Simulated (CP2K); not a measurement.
# SiCNCl2F (SMILES N#C[Si](F)(Cl)Cl): revPBE-D3(BJ)/TZV2P-MOLOPT-PBE-GTH (core potential)

What is the energy change on altering one bond length of SiCNCl2F at revPBE-D3(BJ)/TZV2P-MOLOPT-PBE-GTH (core potential)? 

Program for the calculation: CP2K 2026.2.

### 1 The molecule

SiCNCl2F: 6 atoms, total charge 0, spin state singlet. As SMILES, `N#C[Si](F)(Cl)Cl`. The coordinates come from a PBE0-D4/def2-TZVP relaxation.

Bond lengths: N1–C2 1.151 Å, C2–Si3 1.830 Å, Si3–F4 1.572 Å, Si3–Cl5 2.006 Å, Si3–Cl6 2.006 Å. Angles: N1–C2–Si3 179.1°, C2–Si3–F4 107.4°, C2–Si3–Cl5 109.0°, C2–Si3–Cl6 109.0°, F4–Si3–Cl5 109.6°, F4–Si3–Cl6 109.6°, Cl5–Si3–Cl6 112.0°.

### 2 The energy at revPBE-D3(BJ)/TZV2P-MOLOPT-PBE-GTH (core potential)

Contents of qs.inp:

```
&GLOBAL
  PROJECT qs
  RUN_TYPE ENERGY
  PRINT_LEVEL MEDIUM
&END GLOBAL

&FORCE_EVAL
  METHOD QUICKSTEP
  &DFT
    BASIS_SET_FILE_NAME BASIS_MOLOPT_UZH
    POTENTIAL_FILE_NAME POTENTIAL_UZH
    &QS
      METHOD GPW
      EPS_DEFAULT 1.0E-10
    &END QS
    &MGRID
      CUTOFF 400
      REL_CUTOFF 50
      NGRIDS 4
    &END MGRID
    &POISSON
      PERIODIC NONE
      POISSON_SOLVER MULTIPOLE
    &END POISSON
    &SCF
      SCF_GUESS ATOMIC
      EPS_SCF 1.0E-06
      MAX_SCF 100
      ADDED_MOS 3
      &DIAGONALIZATION
        ALGORITHM STANDARD
      &END DIAGONALIZATION
      &MIXING
        METHOD BROYDEN_MIXING
        ALPHA 0.3
        NBUFFER 8
      &END MIXING
    &END SCF
    &XC
      &XC_FUNCTIONAL
        &PBE
          PARAMETRIZATION REVPBE
        &END PBE
      &END XC_FUNCTIONAL
      &VDW_POTENTIAL
        POTENTIAL_TYPE PAIR_POTENTIAL
        &PAIR_POTENTIAL
          TYPE DFTD3(BJ)
          PARAMETER_FILE_NAME dftd3.dat
          REFERENCE_FUNCTIONAL revPBE
          R_CUTOFF 15
        &END PAIR_POTENTIAL
      &END VDW_POTENTIAL
    &END XC
    &PRINT
      &MOMENTS
        PERIODIC F
        REFERENCE COM
        MAX_MOMENT 1
      &END MOMENTS
      &MO ON
        ENERGIES T
        OCCUPATION_NUMBERS T
        NDIGITS 6
        &EACH
          QS_SCF 0
        &END EACH
        ADD_LAST NUMERIC
      &END MO
      &HIRSHFELD OFF
      &END HIRSHFELD
    &END PRINT
  &END DFT
  &SUBSYS
    &CELL
      ABC 10.2 9.8 9.9
      PERIODIC NONE
    &END CELL
    &COORD
      UNIT bohr
      N      3.3119340    -2.5719173     2.1055328
      C      1.7444062    -1.4424280     1.1071905
      Si    -0.7216864     0.3974094    -0.4712977
      F     -2.7807320    -1.5153714    -1.4339242
      Cl     0.7991652     2.2243966    -3.4251286
      Cl    -2.2735295     2.7867791     2.0301328
    &END COORD
    &TOPOLOGY
      &CENTER_COORDINATES
      &END CENTER_COORDINATES
    &END TOPOLOGY
    &KIND N
      BASIS_SET TZV2P-MOLOPT-PBE-GTH-q5
      POTENTIAL GTH-PBE-q5
    &END KIND
    &KIND C
      BASIS_SET TZV2P-MOLOPT-PBE-GTH-q4
      POTENTIAL GTH-PBE-q4
    &END KIND
    &KIND Si
      BASIS_SET TZV2P-MOLOPT-PBE-GTH-q4
      POTENTIAL GTH-PBE-q4
    &END KIND
    &KIND F
      BASIS_SET TZV2P-MOLOPT-PBE-GTH-q7
      POTENTIAL GTH-PBE-q7
    &END KIND
    &KIND Cl
      BASIS_SET TZV2P-MOLOPT-PBE-GTH-q7
      POTENTIAL GTH-PBE-q7
    &END KIND
  &END SUBSYS
&END FORCE_EVAL
```

Launch:

```console
$ OMP_NUM_THREADS=1 cp2k.psmp qs.inp > qs.out
```

Log:

```text
CP2K| version string:                                       CP2K version 2026.2
[...]
 GLOBAL| Method name                                                        CP2K
[...]
 GLOBAL| Run type                                                         ENERGY
[...]
 DFT| Spin restricted Kohn-Sham (RKS) calculation                            RKS
 DFT| Multiplicity                                                             1
[...]
 DFT| Charge                                                                   0
[...]
 FUNCTIONAL| PBE:
[...]
 QS| Method:                                                                 GPW
[...]
 QS| Density cutoff [a.u.]:                                                200.0
[...]
 QS| Relative density cutoff [a.u.]:                                        25.0
[...]
                             - Atoms:                                          6
[...]
                             - Spherical basis functions:                    174
[...]
 Number of electrons:                                                         34
[...]
     1 NoMix/Diag. 0.30E+00    1.2     0.81522917       -73.7599271705 -7.38E+01
[...]
    22 Broy./Diag. 0.30E+00    1.5     0.00000034       -73.9970635961  3.95E-07
  *** SCF run converged in    22 steps ***
[...]
  Overlap energy of the core charge distribution:               0.00000787137940
  Self energy of the core charge distribution:               -180.19425783498571
  Core Hamiltonian energy:                                     47.25504911017048
  Hartree energy:                                              75.00502455104089
  Exchange-correlation energy:                                -16.04572347598281
  Dispersion energy:                                           -0.01716381768360
  Total energy:                                               -73.99706359606134
[...]
                     Mulliken Population Analysis
 #  Atom  Element  Kind  Atomic population                           Net charge
       1     N        1          5.490290                             -0.490290
       2     C        2          3.719435                              0.280565
       3     Si       3          3.086233                              0.913767
       4     F        4          7.302738                             -0.302738
       5     Cl       5          7.200673                             -0.200673
       6     Cl       5          7.200630                             -0.200630
 # Total charge                             34.000000                 -0.000000
[...]
  Dipole moment [Debye]
    X= -0.1294404E+01 Y=  0.1709731E+01 Z= -0.9116092E+00  Total=      2.3301700
 ENERGY| Total FORCE_EVAL ( QS ) energy [hartree]            -73.997063596061338
[...]
```

Run time: 32 s. Hardware: 1 thread of Arm Neoverse V1, shared host; peak memory 1.3 GiB.

### 3 The distorted shape

Contents of molecule.xyz:

```xyz
6

N      1.108776    -2.134420     2.364648
C      0.279276    -1.536720     1.836348
Si    -1.025724    -0.563120     1.001048
F     -2.115324    -1.575320     0.491648
Cl     0.422900     1.177100    -1.812500
Cl    -1.846924     0.701280     2.324748
```

Contents of molecule.inp:

```
&GLOBAL
  PROJECT_NAME molecule
  RUN_TYPE ENERGY
  PRINT_LEVEL MEDIUM
&END GLOBAL

&FORCE_EVAL
  METHOD Quickstep
  &DFT
    BASIS_SET_FILE_NAME BASIS_MOLOPT_UZH
    POTENTIAL_FILE_NAME POTENTIAL_UZH
    &QS
      METHOD GPW
      EPS_DEFAULT 1.0E-10
    &END QS
    &MGRID
      CUTOFF 400
      REL_CUTOFF 50
      NGRIDS 4
    &END MGRID
    &POISSON
      PERIODIC NONE
      POISSON_SOLVER MULTIPOLE
    &END POISSON
    &SCF
      SCF_GUESS ATOMIC
      EPS_SCF 1.0E-06
      MAX_SCF 50
      &OT
        MINIMIZER DIIS
        PRECONDITIONER FULL_ALL
      &END OT
      &OUTER_SCF
        EPS_SCF 1.0E-06
        MAX_SCF 8
      &END OUTER_SCF
    &END SCF
    &XC
      &XC_FUNCTIONAL
        &PBE
          PARAMETRIZATION REVPBE
        &END PBE
      &END XC_FUNCTIONAL
      &VDW_POTENTIAL
        POTENTIAL_TYPE PAIR_POTENTIAL
        &PAIR_POTENTIAL
          TYPE DFTD3(BJ)
          PARAMETER_FILE_NAME dftd3.dat
          REFERENCE_FUNCTIONAL revPBE
          R_CUTOFF 15
        &END PAIR_POTENTIAL
      &END VDW_POTENTIAL
    &END XC
    &PRINT
      &MOMENTS
        PERIODIC F
        REFERENCE COM
        MAX_MOMENT 1
      &END MOMENTS
      &MO_CUBES
        NLUMO 5
        NHOMO -1
        WRITE_CUBE F
      &END MO_CUBES
      &HIRSHFELD OFF
      &END HIRSHFELD
    &END PRINT
  &END DFT
  &SUBSYS
    &CELL
      ABC 10.2 10.3 11.2
      PERIODIC NONE
    &END CELL
    &TOPOLOGY
      COORD_FILE_NAME molecule.xyz
      COORD_FILE_FORMAT XYZ
      &CENTER_COORDINATES
      &END CENTER_COORDINATES
    &END TOPOLOGY
    &KIND N
      BASIS_SET TZV2P-MOLOPT-PBE-GTH-q5
      POTENTIAL GTH-PBE-q5
    &END KIND
    &KIND C
      BASIS_SET TZV2P-MOLOPT-PBE-GTH-q4
      POTENTIAL GTH-PBE-q4
    &END KIND
    &KIND Si
      BASIS_SET TZV2P-MOLOPT-PBE-GTH-q4
      POTENTIAL GTH-PBE-q4
    &END KIND
    &KIND F
      BASIS_SET TZV2P-MOLOPT-PBE-GTH-q7
      POTENTIAL GTH-PBE-q7
    &END KIND
    &KIND Cl
      BASIS_SET TZV2P-MOLOPT-PBE-GTH-q7
      POTENTIAL GTH-PBE-q7
    &END KIND
  &END SUBSYS
&END FORCE_EVAL
```

Launch:

```console
$ OMP_NUM_THREADS=1 cp2k.psmp molecule.inp > molecule.out
```

Log, shortened:

```text
CP2K| version string:                                       CP2K version 2026.2
[...]
 GLOBAL| Method name                                                        CP2K
[...]
 GLOBAL| Run type                                                         ENERGY
[...]
 DFT| Spin restricted Kohn-Sham (RKS) calculation                            RKS
 DFT| Multiplicity                                                             1
[...]
 DFT| Charge                                                                   0
[...]
 FUNCTIONAL| PBE:
[...]
 QS| Method:                                                                 GPW
[...]
 QS| Density cutoff [a.u.]:                                                200.0
[...]
 QS| Relative density cutoff [a.u.]:                                        25.0
[...]
                             - Atoms:                                          6
[...]
                             - Spherical basis functions:                    174
[...]
 Number of electrons:                                                         34
[...]
     1 OT DIIS     0.15E+00    1.7     0.15524821       -70.8948790682 -7.09E+01
[...]
    14 OT DIIS     0.15E+00    1.7     0.00000039       -73.8483184231 -6.69E-11
  *** SCF run converged in    14 steps ***
[...]
  Overlap energy of the core charge distribution:               0.00000786922734
  Self energy of the core charge distribution:               -180.19425783498571
  Core Hamiltonian energy:                                     46.92370096001321
  Hartree energy:                                              75.30435414320090
  Exchange-correlation energy:                                -15.86776161506242
  Dispersion energy:                                           -0.01436194548779
  Total energy:                                               -73.84831842309447
[...]
                     Mulliken Population Analysis
 #  Atom  Element  Kind  Atomic population                           Net charge
       1     N        1          5.454653                             -0.454653
       2     C        2          3.696832                              0.303168
       3     Si       3          3.146129                              0.853871
[...]
  Dipole moment [Debye]
    X= -0.3089672E+01 Y= -0.6720082E+00 Z=  0.3492878E+01  Total=      4.7114609
[...]
 HOMO - LUMO gap [eV] :    0.353284
 ENERGY| Total FORCE_EVAL ( QS ) energy [hartree]            -73.848318423094469
[...]
```

Wall time 1.9 min (1 thread of Arm Neoverse V1, shared host); peak memory 0.87 GiB.

### 4 Summary of results

Level: revPBE-D3(BJ)/TZV2P-MOLOPT-PBE-GTH (core potential).

| quantity | value |
| --- | --- |
| first shape: total energy | -73.99706 Eh |
| first shape: dipole moment | 2.33 D |
| first shape: HOMO energy | -8.68 eV |
| first shape: LUMO energy | -2.29 eV |
| first shape: HOMO–LUMO gap | 6.39 eV |
| first shape: dispersion energy | -45.06 kJ/mol |
| distorted shape: total energy | -73.84832 Eh |
| distorted shape: dipole moment | 4.71 D |
| distorted shape: HOMO energy | -6.65 eV |
| distorted shape: LUMO energy | -6.30 eV |
| distorted shape: HOMO–LUMO gap | 0.35 eV |
| distorted shape: dispersion energy | -37.71 kJ/mol |
| energy change with the Si3–Cl5 bond stretched from 2.006 to 3.611 Å | 4.048 eV |

**Reading.** One bond (distorted shape) is far stretched, which a spin-restricted single reference describes badly; a broken-symmetry solution may lie lower. With the Si3–Cl5 bond stretched from 2.006 to 3.611 Å the energy rises by 4.05 eV (391 kJ/mol). The first shape isn't relaxed at this level, so the change isn't measured from a minimum. A restricted reference can't describe the breaking bond well at this length.
